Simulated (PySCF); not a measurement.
# GaPH3Cl3 (SMILES [PH3+][Ga-]([Cl])([Cl])[Cl]): SCS-MP2/cc-pVDZ

Aim: the energy change on altering one bond length of GaPH3Cl3 at SCS-MP2/cc-pVDZ, from 2 runs. The job is set up through a Python script.

The results are computed with PySCF 2.14.0.

2 further runs of the same task are left out: 2 set aside as unsound or not needed.

**1. The structure to begin with**

GaPH3Cl3 has 8 atoms, charge 0, and is taken as a singlet. As SMILES, `[PH3+][Ga-]([Cl])([Cl])[Cl]`. The shape is that of a PBE0-D4/def2-TZVP optimisation.

Bond lengths: P1–Ga2 2.487 Å, Ga2–Cl3 2.153 Å, Ga2–Cl4 2.153 Å, Ga2–Cl5 2.153 Å, P1–H6 1.407 Å, P1–H7 1.407 Å, P1–H8 1.407 Å. Some angles: P1–Ga2–Cl3 100.2°, P1–Ga2–Cl4 100.2°, P1–Ga2–Cl5 100.2°, Cl3–Ga2–Cl4 117.0°, Cl3–Ga2–Cl5 116.9°, Cl4–Ga2–Cl5 116.9°, Ga2–P1–H6 117.3°, Ga2–P1–H7 117.1°, Ga2–P1–H8 117.1°, H6–P1–H7 100.8°.

**2. A single-point energy at SCS-MP2/cc-pVDZ**

calc.py reads:

```python
from pyscf import gto, scf, mp

mol = gto.Mole()
mol.atom = '''
P     -1.022900    -0.126700     0.469800
Ga     1.222800     0.133700    -0.565700
Cl     2.062900    -1.803600    -0.144000
Cl     0.659500     0.530100    -2.605600
Cl     1.978300     1.794200     0.577800
H     -1.882300     0.986400     0.432900
H     -1.065100    -0.446800     1.839000
H     -1.861100    -1.124400    -0.060100
'''
mol.basis = 'cc-pvdz'
mol.verbose = 3
mol.max_memory = 1860
mol.spin = 0
mol.build()

mf = scf.RHF(mol)
mf.conv_tol = 1e-10
mf.kernel()
if not mf.converged:
    mf = mf.newton().run(mf.mo_coeff, mf.mo_occ)

pt = mp.MP2(mf, frozen=29).run()
energy = mf.e_tot + 1.2 * pt.e_corr_os + pt.e_corr_ss / 3
print('E = %.10f Eh' % energy)
```

Command:

```sh
$ OMP_NUM_THREADS=1 python calc.py
```

Log:

```text
converged SCF energy = -3644.40255772407
E(RMP2) = -3645.01373627431  E_corr = -0.611178550242771
E(SCS-RMP2) = -3644.99876696492  E_corr = -0.596209240845084
E = -3644.9987669649 Eh
```

Run time: 5.7 s. Hardware: 1 thread of Intel Xeon Platinum 8375C at 2.90GHz (Ice Lake), shared host; peak memory 0.36 GiB.

**3. The distorted shape, same level**

input.py reads:

```python
from pyscf import gto, mp

mol = gto.M(
    atom='''
P     -1.445750    -0.870519     0.908714
Ga     2.798008    -0.378435    -1.048097
Cl     4.385567    -4.039401    -0.251199
Cl     1.733525     0.370653    -4.902949
Cl     4.225696     2.759456     1.112805
H     -3.557031     1.864026     0.818062
H     -1.525497    -1.475421     3.496128
H     -3.029719    -2.755899    -0.092651
''',
    basis='cc-pvdz',
    unit='bohr',
    charge=0,
    verbose=4,
    max_memory=1860,
)

calc0 = mol.RHF()
calc0.conv_tol = 1e-10
calc0.kernel()
if not calc0.converged:
    calc0 = calc0.newton().run(calc0.mo_coeff, calc0.mo_occ)

pt = mp.MP2(calc0, frozen=29).run()
energy = calc0.e_tot + 1.2 * pt.e_corr_os + pt.e_corr_ss / 3
print('E(%s) = %.9f' % ('SCS-MP2', energy))
```

Command:

```sh
$ OMP_NUM_THREADS=1 python input.py
```

Log:

```text
PySCF version 2.14.0

[... 62 lines left out ...]
converged SCF energy = -3644.35695895405
[... 1 line left out ...]
******** <class 'pyscf.mp.mp2.RMP2'> ********
nocc = 21, nmo = 85
frozen orbitals 29
E(RMP2) = -3644.97197826999  E_corr = -0.615019315941166
E(SCS-RMP2) = -3644.95755796993  E_corr = -0.600599015882751
E_corr(same-spin) = -0.158566342207671
E_corr(oppo-spin) = -0.456452973733495
E(SCS-MP2) = -3644.957557970
```

Wall time 6.6 s (1 thread of Intel Xeon Platinum 8375C at 2.90GHz (Ice Lake), shared host); peak memory 0.36 GiB.

**4. Outcome**

At SCS-MP2/cc-pVDZ, 29 core orbitals frozen:

| quantity | value |
| --- | --- |
| first shape: total energy | -3644.99877 Eh |
| first shape: dipole moment (Hartree–Fock density) | 6.51 D |
| first shape: HOMO energy (Hartree–Fock orbitals) | -11.76 eV |
| first shape: LUMO energy (Hartree–Fock orbitals) | 2.87 eV |
| first shape: HOMO–LUMO gap (Hartree–Fock orbitals) | 14.63 eV |
| first shape: correlation energy (29 core orbitals frozen) | -596.2 mEh |
| distorted shape: total energy | -3644.95756 Eh |
| distorted shape: dipole moment (Hartree–Fock density) | 6.38 D |
| distorted shape: HOMO energy (Hartree–Fock orbitals) | -11.76 eV |
| distorted shape: LUMO energy (Hartree–Fock orbitals) | 0.85 eV |
| distorted shape: HOMO–LUMO gap (Hartree–Fock orbitals) | 12.60 eV |
| distorted shape: correlation energy (29 core orbitals frozen) | -600.6 mEh |
| energy change with the P1–H6 bond stretched from 1.407 to 1.829 Å | 1.121 eV |

What this shows: With the P1–H6 bond stretched from 1.407 to 1.829 Å the energy rises by 1.12 eV (26 kcal/mol). The first shape isn't relaxed at this level, so the change isn't measured from a minimum.
